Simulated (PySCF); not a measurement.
# C₃H₆ClFSi: core binding energies at several levels of theory, part 3 of 4

PySCF 2.14.0. Atoms count from 0.

## 7. Core-electron binding energies: HF, X2C

The job: settings as JSON, then the geometry in Å.

```
{"job": {"kind": "xps", "xc": "HF"}, "charge": 0, "multiplicity": 1}
F      1.469760     0.227050     2.274257
Si     1.044103    -0.161546     0.754996
C      0.322639     1.156485    -0.372104
C     -0.679555     0.062568    -0.831606
C     -0.685177    -0.842817     0.425356
Cl    -1.008655    -2.567906     0.156376
H      2.143968    -0.981638     0.181959
H      0.925826     1.621362    -1.163370
H     -0.181498     1.950636     0.200901
H     -0.266950    -0.507548    -1.679573
H     -1.674364     0.425837    -1.133040
H     -1.414111    -0.474317     1.163554
```

With the program's defaults for keys left out, this is: delta-SCF UKS HF, pcX-2 on the ionised atom, pcseg-1 elsewhere, spin-free X2C.

Log:

```text
ground state, core basis on atom 0 (F), 153 functions
  cycle   1  E = -966.78611659  |g| = 6.41e-01
  cycle   2  E = -966.86836729  |g| = 4.22e-01
  cycle   3  E = -966.90058251  |g| = 5.98e-02
  cycle   4  E = -966.90214011  |g| = 1.21e-02
  cycle   5  E = -966.90220581  |g| = 4.39e-03
  cycle   6  E = -966.90221373  |g| = 1.42e-03
  cycle   7  E = -966.90221495  |g| = 4.31e-04
  E(ground) = -966.90221495 Eh
hole in F 1s of atom 0
  cycle   1  E = -940.58814099  |g| = 2.56e+00
  cycle   2  E = -941.26622159  |g| = 1.16e+00
  cycle   3  E = -941.48308191  |g| = 7.80e-02
  cycle   4  E = -941.48469358  |g| = 1.88e-02
  cycle   5  E = -941.48489739  |g| = 9.81e-03
  cycle   6  E = -941.48496203  |g| = 2.97e-03
  cycle   7  E = -941.48496917  |g| = 7.36e-04
  cycle   8  E = -941.48496984  |g| = 3.96e-04
  E(ion) = -941.48496984 Eh   <S^2> = 0.7608   hole on atom = 1.000   binding energy = 691.638 eV
ground state, core basis on atom 1 (Si), 164 functions
  cycle   1  E = -966.92502045  |g| = 9.66e-02
  cycle   2  E = -966.92564098  |g| = 4.31e-02
  cycle   3  E = -966.92590410  |g| = 1.02e-02
  cycle   4  E = -966.92592238  |g| = 9.22e-04
  cycle   5  E = -966.92592284  |g| = 3.76e-04
  E(ground) = -966.92592284 Eh
hole in Si 1s of atom 1
  cycle   1  E = -897.93352152  |g| = 4.32e+00
  cycle   2  E = -898.86160439  |g| = 1.02e+00
  cycle   3  E = -898.97263927  |g| = 1.33e-01
  cycle   4  E = -898.97812883  |g| = 5.32e-02
  cycle   5  E = -898.97915334  |g| = 1.00e-02
  cycle   6  E = -898.97923162  |g| = 3.88e-03
  cycle   7  E = -898.97925750  |g| = 1.82e-03
  cycle   8  E = -898.97926582  |g| = 1.02e-03
  cycle   9  E = -898.97926857  |g| = 5.63e-04
  cycle  10  E = -898.97926960  |g| = 2.00e-04
  E(ion) = -898.97926960 Eh   <S^2> = 0.7550   hole on atom = 1.000   binding energy = 1848.923 eV
hole in Si 2p of atom 1
  cycle   1  E = -962.64869677  |g| = 1.21e+00
  cycle   2  E = -962.92269748  |g| = 4.26e-01
  cycle   3  E = -962.96304042  |g| = 6.25e-02
  cycle   4  E = -962.96450480  |g| = 2.65e-02
  cycle   5  E = -962.96485973  |g| = 7.82e-03
  cycle   6  E = -962.96492680  |g| = 3.56e-03
  cycle   7  E = -962.96494877  |g| = 1.52e-03
  cycle   8  E = -962.96495330  |g| = 6.33e-04
  cycle   9  E = -962.96495399  |g| = 2.60e-04
  E(ion) = -962.96495399 Eh   <S^2> = 0.7559   hole on atom = 1.002   binding energy = 107.783 eV
  2p3/2 = 107.560 eV   2p1/2 = 108.155 eV
ground state, core basis on atom 2 (C), 153 functions
  cycle   1  E = -966.84908894  |g| = 3.10e-02
  cycle   2  E = -966.84923879  |g| = 6.57e-03
  cycle   3  E = -966.84925015  |g| = 3.44e-03
  cycle   4  E = -966.84925304  |g| = 6.91e-04
  cycle   5  E = -966.84925329  |g| = 2.48e-04
  E(ground) = -966.84925329 Eh
hole in C 1s of atom 2
  cycle   1  E = -955.60810398  |g| = 1.50e+00
  cycle   2  E = -955.95014299  |g| = 8.12e-01
  cycle   3  E = -956.17022619  |g| = 1.09e-01
  cycle   4  E = -956.17536891  |g| = 2.34e-02
  cycle   5  E = -956.17593605  |g| = 1.55e-02
  cycle   6  E = -956.17631632  |g| = 8.69e-03
  cycle   7  E = -956.17650484  |g| = 2.94e-03
  cycle   8  E = -956.17652368  |g| = 1.04e-03
  cycle   9  E = -956.17652538  |g| = 4.09e-04
  E(ion) = -956.17652538 Eh   <S^2> = 0.7881   hole on atom = 1.000   binding energy = 290.420 eV
ground state, core basis on atom 3 (C), 153 functions
  cycle   1  E = -966.84999897  |g| = 2.89e-02
  cycle   2  E = -966.85010828  |g| = 5.50e-03
  cycle   3  E = -966.85011583  |g| = 2.53e-03
  cycle   4  E = -966.85011755  |g| = 4.11e-04
  E(ground) = -966.85011755 Eh
hole in C 1s of atom 3
  cycle   1  E = -955.58422742  |g| = 1.50e+00
  cycle   2  E = -955.90517279  |g| = 8.41e-01
  cycle   3  E = -956.14271037  |g| = 1.19e-01
  cycle   4  E = -956.14903240  |g| = 2.44e-02
  cycle   5  E = -956.14969963  |g| = 1.61e-02
  cycle   6  E = -956.15012197  |g| = 9.96e-03
  cycle   7  E = -956.15037233  |g| = 3.62e-03
  cycle   8  E = -956.15040465  |g| = 1.13e-03
  cycle   9  E = -956.15040687  |g| = 4.76e-04
  E(ion) = -956.15040687 Eh   <S^2> = 0.7930   hole on atom = 1.000   binding energy = 291.154 eV
ground state, core basis on atom 4 (C), 153 functions
  cycle   1  E = -966.85312669  |g| = 3.24e-02
  cycle   2  E = -966.85328350  |g| = 7.42e-03
  cycle   3  E = -966.85329656  |g| = 3.44e-03
  cycle   4  E = -966.85329969  |g| = 4.60e-04
  E(ground) = -966.85329969 Eh
hole in C 1s of atom 4
  cycle   1  E = -955.55850978  |g| = 1.50e+00
  cycle   2  E = -955.80636292  |g| = 9.66e-01
  cycle   3  E = -956.12784991  |g| = 1.46e-01
  cycle   4  E = -956.13785148  |g| = 2.95e-02
  cycle   5  E = -956.13875603  |g| = 1.79e-02
  cycle   6  E = -956.13934555  |g| = 1.24e-02
  cycle   7  E = -956.13979967  |g| = 6.56e-03
  cycle   8  E = -956.13996702  |g| = 2.73e-03
  cycle   9  E = -956.13999208  |g| = 1.45e-03
  cycle  10  E = -956.13999860  |g| = 7.34e-04
  cycle  11  E = -956.14000033  |g| = 2.37e-04
  E(ion) = -956.14000033 Eh   <S^2> = 0.8162   hole on atom = 1.000   binding energy = 291.524 eV
ground state, core basis on atom 5 (Cl), 164 functions
  cycle   1  E = -967.03008833  |g| = 1.17e-01
  cycle   2  E = -967.03034192  |g| = 1.43e-02
  cycle   3  E = -967.03036594  |g| = 6.04e-03
  cycle   4  E = -967.03037414  |g| = 1.41e-03
  cycle   5  E = -967.03037493  |g| = 4.65e-04
  E(ground) = -967.03037493 Eh
hole in Cl 1s of atom 5
  cycle   1  E = -861.82713971  |g| = 5.42e+00
  cycle   2  E = -862.92204749  |g| = 1.15e+00
  cycle   3  E = -863.04420501  |g| = 1.20e-01
  cycle   4  E = -863.04772300  |g| = 2.67e-02
  cycle   5  E = -863.04806022  |g| = 6.64e-03
  cycle   6  E = -863.04809713  |g| = 2.43e-03
  cycle   7  E = -863.04810453  |g| = 1.01e-03
  cycle   8  E = -863.04810584  |g| = 4.80e-04
  E(ion) = -863.04810584 Eh   <S^2> = 0.7529   hole on atom = 1.000   binding energy = 2829.502 eV
hole in Cl 2p of atom 5
  cycle   1  E = -959.00919857  |g| = 1.63e+00
  cycle   2  E = -959.40976863  |g| = 5.65e-01
  cycle   3  E = -959.46173444  |g| = 3.93e-02
  cycle   4  E = -959.46270636  |g| = 1.85e-02
  cycle   5  E = -959.46296593  |g| = 7.91e-03
  cycle   6  E = -959.46306338  |g| = 3.52e-03
  cycle   7  E = -959.46308696  |g| = 1.69e-03
  cycle   8  E = -959.46309281  |g| = 7.86e-04
  cycle   9  E = -959.46309402  |g| = 2.82e-04
  E(ion) = -959.46309402 Eh   <S^2> = 0.7632   hole on atom = 1.001   binding energy = 205.916 eV
  2p3/2 = 205.354 eV   2p1/2 = 206.960 eV
```

Wall time 62 s (1 thread of Arm Neoverse N1, shared host); peak memory 0.63 GiB.

Binding energies by hole, beside the orbital energy of the ground state; the difference holds orbital relaxation and, for a density functional, its self-interaction error:

| hole | stands for | environment | ΔSCF (eV; 2p as the shell's mean) | −ε (eV) | ⟨S²⟩ |
| --- | --- | --- | --- | --- | --- |
| F1s on F0 | F0 | fluorine bonded to Si | 691.64 | 716.0 | 0.761 |
| Si1s on Si1 | Si1 | silicon bonded to 2 C, F, H, in a 4-membered ring | 1848.92 | 1877.4 | 0.755 |
| Si2p on Si1 | Si1 | silicon bonded to 2 C, F, H, in a 4-membered ring | 107.76 | 116.4 | 0.756 |
| C1s on C2 | C2 | sp3 CH2 bonded to Si | 290.42 | 305.9 | 0.788 |
| C1s on C3 | C3 | sp3 CH2 in a ring | 291.15 | 306.6 | 0.793 |
| C1s on C4 | C4 | sp3 CH bonded to Cl and Si | 291.52 | 307.3 | 0.816 |
| Cl1s on Cl5 | Cl5 | chlorine bonded to C | 2829.50 | 2862.7 | 0.753 |
| Cl2p on Cl5 | Cl5 | chlorine bonded to C | 205.89 | 218.2 | 0.763 |

With the spin-orbit splitting: Si1 2p3/2 107.56, 2p1/2 108.15 eV; Cl5 2p3/2 205.35, 2p1/2 206.96 eV. The table gives each 2p level as the mean over the whole 2p shell (two parts 2p3/2, one part 2p1/2), which differs a little from the single hole in the log.

## 8. X-ray photoelectron lines: SCAN, X2C

Same as in step 7 but for these lines:

```diff
@@ -1,2 +1,2 @@
-{"job": {"kind": "xps", "xc": "HF"}, "charge": 0, "multiplicity": 1}
+{"job": {"kind": "xps", "basis": "pcX-1"}, "charge": 0, "multiplicity": 1}
 F      1.469760     0.227050     2.274257
```

Level: delta-SCF UKS SCAN, pcX-1 on the ionised atom, pcseg-1 elsewhere, spin-free X2C.

Log:

```text
ground state, core basis on atom 0 (F), 132 functions
  cycle   1  E = -969.24317358  |g| = 7.02e-01
  cycle   2  E = -969.09695531  |g| = 1.20e+00
  cycle   3  E = -969.32864916  |g| = 1.38e-01
  cycle   4  E = -969.33252708  |g| = 4.84e-02
  cycle   5  E = -969.33299212  |g| = 1.58e-02
  cycle   6  E = -969.33305414  |g| = 6.62e-03
  cycle   7  E = -969.33306558  |g| = 2.19e-03
  cycle   8  E = -969.33306632  |g| = 5.63e-04
  cycle   9  E = -969.33306580  |g| = 1.02e-04
  E(ground) = -969.37112335 Eh
hole in F 1s of atom 0
  cycle   1  E = -942.99172279  |g| = 2.57e+00
  cycle   2  E = -942.75616819  |g| = 2.15e+00
  cycle   3  E = -943.77958222  |g| = 4.22e-01
  cycle   4  E = -943.82286847  |g| = 2.89e-01
  cycle   5  E = -943.87344883  |g| = 6.48e-02
  cycle   6  E = -943.87527406  |g| = 3.05e-02
  cycle   7  E = -943.87582229  |g| = 4.77e-03
  cycle   8  E = -943.87583153  |g| = 2.64e-03
  cycle   9  E = -943.87583539  |g| = 5.28e-04
  cycle  10  E = -943.87583469  |g| = 2.69e-04
  E(ion) = -943.91860127 Eh   <S^2> = 0.7563   hole on atom = 1.000   binding energy = 692.598 eV
ground state, core basis on atom 1 (Si), 144 functions
  cycle   1  E = -969.43433205  |g| = 1.84e-01
  cycle   2  E = -969.43417943  |g| = 5.65e-02
  cycle   3  E = -969.43376900  |g| = 7.09e-02
  cycle   4  E = -969.43455950  |g| = 9.33e-03
  cycle   5  E = -969.43457150  |g| = 1.74e-03
  cycle   6  E = -969.43457188  |g| = 2.22e-04
  E(ground) = -969.42839869 Eh
hole in Si 1s of atom 1
  cycle   1  E = -900.45993462  |g| = 4.35e+00
  cycle   2  E = -898.79232504  |g| = 2.66e+00
  cycle   3  E = -897.17996598  |g| = 2.16e+00
  cycle   4  E = -901.05092350  |g| = 1.06e+00
  cycle   5  E = -901.45501829  |g| = 3.63e-01
  cycle   6  E = -901.50736630  |g| = 1.17e-01
  cycle   7  E = -901.51345116  |g| = 5.28e-02
  cycle   8  E = -901.51496833  |g| = 8.63e-03
  cycle   9  E = -901.51499366  |g| = 3.74e-03
  cycle  10  E = -901.51500193  |g| = 1.22e-03
  cycle  11  E = -901.51500109  |g| = 3.17e-04
  E(ion) = -901.51731297 Eh   <S^2> = 0.7525   hole on atom = 1.000   binding energy = 1847.955 eV
hole in Si 2p of atom 1
  cycle   1  E = -965.11805997  |g| = 1.24e+00
  cycle   2  E = -964.77648557  |g| = 1.26e+00
  cycle   3  E = -965.36068373  |g| = 3.49e-01
  cycle   4  E = -965.43353707  |g| = 1.01e-01
  cycle   5  E = -965.43468406  |g| = 8.56e-02
  cycle   6  E = -965.43768833  |g| = 1.28e-02
  cycle   7  E = -965.43775520  |g| = 5.15e-03
  cycle   8  E = -965.43776794  |g| = 1.72e-03
  cycle   9  E = -965.43776852  |g| = 4.48e-04
  E(ion) = -965.44245019 Eh   <S^2> = 0.7511   hole on atom = 1.003   binding energy = 108.463 eV
  2p3/2 = 108.186 eV   2p1/2 = 108.812 eV
ground state, core basis on atom 2 (C), 132 functions
  cycle   1  E = -969.33368365  |g| = 4.96e-02
  cycle   2  E = -969.33340914  |g| = 5.89e-02
  cycle   3  E = -969.33427461  |g| = 9.20e-03
  cycle   4  E = -969.33428838  |g| = 4.20e-03
  cycle   5  E = -969.33429035  |g| = 1.28e-03
  cycle   6  E = -969.33429210  |g| = 2.94e-04
  E(ground) = -969.36990566 Eh
hole in C 1s of atom 2
  cycle   1  E = -958.08027555  |g| = 1.51e+00
  cycle   2  E = -957.23037304  |g| = 1.91e+00
  cycle   3  E = -958.58958700  |g| = 3.81e-01
  cycle   4  E = -958.63708272  |g| = 2.09e-01
  cycle   5  E = -958.65251529  |g| = 8.36e-02
  cycle   6  E = -958.65483619  |g| = 2.08e-02
  cycle   7  E = -958.65506750  |g| = 3.60e-03
  cycle   8  E = -958.65507738  |g| = 2.30e-03
  cycle   9  E = -958.65508176  |g| = 9.35e-04
  cycle  10  E = -958.65508075  |g| = 4.87e-04
  E(ion) = -958.68903824 Eh   <S^2> = 0.7687   hole on atom = 1.000   binding energy = 290.641 eV
ground state, core basis on atom 3 (C), 132 functions
  cycle   1  E = -969.33461401  |g| = 4.49e-02
  cycle   2  E = -969.33417610  |g| = 5.94e-02
  cycle   3  E = -969.33506192  |g| = 4.38e-03
  cycle   4  E = -969.33506637  |g| = 3.69e-03
  cycle   5  E = -969.33506606  |g| = 7.74e-04
  cycle   6  E = -969.33506714  |g| = 1.73e-04
  E(ground) = -969.37048232 Eh
hole in C 1s of atom 3
  cycle   1  E = -958.05964594  |g| = 1.51e+00
  cycle   2  E = -957.07477600  |g| = 2.00e+00
  cycle   3  E = -958.55095589  |g| = 4.14e-01
  cycle   4  E = -958.59857854  |g| = 2.58e-01
  cycle   5  E = -958.62806056  |g| = 7.77e-02
  cycle   6  E = -958.63034108  |g| = 2.08e-02
  cycle   7  E = -958.63052350  |g| = 7.71e-03
  cycle   8  E = -958.63055064  |g| = 3.10e-03
  cycle   9  E = -958.63055920  |g| = 1.11e-03
  cycle  10  E = -958.63056300  |g| = 4.45e-04
  E(ion) = -958.66468409 Eh   <S^2> = 0.7708   hole on atom = 1.000   binding energy = 291.320 eV
ground state, core basis on atom 4 (C), 132 functions
  cycle   1  E = -969.33439191  |g| = 4.52e-02
  cycle   2  E = -969.33391113  |g| = 6.15e-02
  cycle   3  E = -969.33482203  |g| = 7.13e-03
  cycle   4  E = -969.33482758  |g| = 4.70e-03
  cycle   5  E = -969.33483042  |g| = 1.03e-03
  cycle   6  E = -969.33483198  |g| = 2.88e-04
  E(ground) = -969.36985610 Eh
hole in C 1s of atom 4
  cycle   1  E = -958.03451525  |g| = 1.52e+00
  cycle   2  E = -956.77222382  |g| = 2.16e+00
  cycle   3  E = -958.51606615  |g| = 4.70e-01
  cycle   4  E = -958.59578929  |g| = 2.21e-01
  cycle   5  E = -958.61392330  |g| = 1.02e-01
  cycle   6  E = -958.61735035  |g| = 2.19e-02
  cycle   7  E = -958.61759530  |g| = 4.99e-03
  cycle   8  E = -958.61761544  |g| = 2.83e-03
  cycle   9  E = -958.61762252  |g| = 1.24e-03
  cycle  10  E = -958.61762405  |g| = 5.89e-04
  cycle  11  E = -958.61762347  |g| = 1.86e-04
  E(ion) = -958.64888479 Eh   <S^2> = 0.7764   hole on atom = 1.000   binding energy = 291.732 eV
ground state, core basis on atom 5 (Cl), 144 functions
  cycle   1  E = -969.51237780  |g| = 3.16e-01
  cycle   2  E = -969.51234474  |g| = 4.77e-02
  cycle   3  E = -969.51191130  |g| = 5.56e-02
  cycle   4  E = -969.51266687  |g| = 1.31e-02
  cycle   5  E = -969.51269777  |g| = 3.45e-03
  cycle   6  E = -969.51270035  |g| = 7.40e-04
  cycle   7  E = -969.51269999  |g| = 1.47e-04
  E(ground) = -969.53514411 Eh
hole in Cl 1s of atom 5
  cycle   1  E = -864.31862800  |g| = 5.47e+00
  cycle   2  E = -864.42901325  |g| = 2.26e+00
  cycle   3  E = -864.84629134  |g| = 1.15e+00
  cycle   4  E = -865.51239509  |g| = 3.11e-01
  cycle   5  E = -865.54853330  |g| = 1.55e-01
  cycle   6  E = -865.55948215  |g| = 3.03e-02
  cycle   7  E = -865.55973836  |g| = 2.08e-02
  cycle   8  E = -865.55992120  |g| = 5.49e-03
  cycle   9  E = -865.55993220  |g| = 1.65e-03
  cycle  10  E = -865.55993239  |g| = 6.02e-04
  cycle  11  E = -865.55993287  |g| = 1.54e-04
  E(ion) = -865.59011918 Eh   <S^2> = 0.7524   hole on atom = 1.000   binding energy = 2828.488 eV
hole in Cl 2p of atom 5
  cycle   1  E = -961.45175900  |g| = 1.69e+00
  cycle   2  E = -961.21772731  |g| = 1.37e+00
  cycle   3  E = -961.74829608  |g| = 5.28e-01
  cycle   4  E = -961.90156797  |g| = 1.39e-01
  cycle   5  E = -961.90953681  |g| = 5.97e-02
  cycle   6  E = -961.91126681  |g| = 1.74e-02
  cycle   7  E = -961.91140255  |g| = 6.30e-03
  cycle   8  E = -961.91141788  |g| = 2.60e-03
  cycle   9  E = -961.91141809  |g| = 7.48e-04
  cycle  10  E = -961.91141892  |g| = 2.42e-04
  E(ion) = -961.94267285 Eh   <S^2> = 0.7514   hole on atom = 1.001   binding energy = 206.602 eV
  2p3/2 = 205.989 eV   2p1/2 = 207.632 eV
```

It took 72 s on 1 thread of Arm Neoverse N1, shared host; peak memory 0.53 GiB.

Binding energies by hole, beside the orbital energy of the ground state; the difference holds orbital relaxation and, for a density functional, its self-interaction error:

```csv
hole,stands for,environment,ΔSCF (eV; 2p as the shell's mean),−ε (eV),⟨S²⟩
F1s on F0,F0,fluorine bonded to Si,692.60,666.2,0.756
Si1s on Si1,Si1,"silicon bonded to 2 C, F, H, in a 4-membered ring",1847.95,1794.7,0.752
Si2p on Si1,Si1,"silicon bonded to 2 C, F, H, in a 4-membered ring",108.39,97.5,0.751
C1s on C2,C2,sp3 CH2 bonded to Si,290.64,273.9,0.769
C1s on C3,C3,sp3 CH2 in a ring,291.32,274.5,0.771
C1s on C4,C4,sp3 CH bonded to Cl and Si,291.73,275.1,0.776
Cl1s on Cl5,Cl5,chlorine bonded to C,2828.49,2763.5,0.752
Cl2p on Cl5,Cl5,chlorine bonded to C,206.54,193.3,0.751
```

With the spin-orbit splitting: Si1 2p3/2 108.19, 2p1/2 108.81 eV; Cl5 2p3/2 205.99, 2p1/2 207.63 eV. The table gives each 2p level as the mean over the whole 2p shell (two parts 2p3/2, one part 2p1/2), which differs a little from the single hole in the log.

(Part 3 of 4 ends here.)
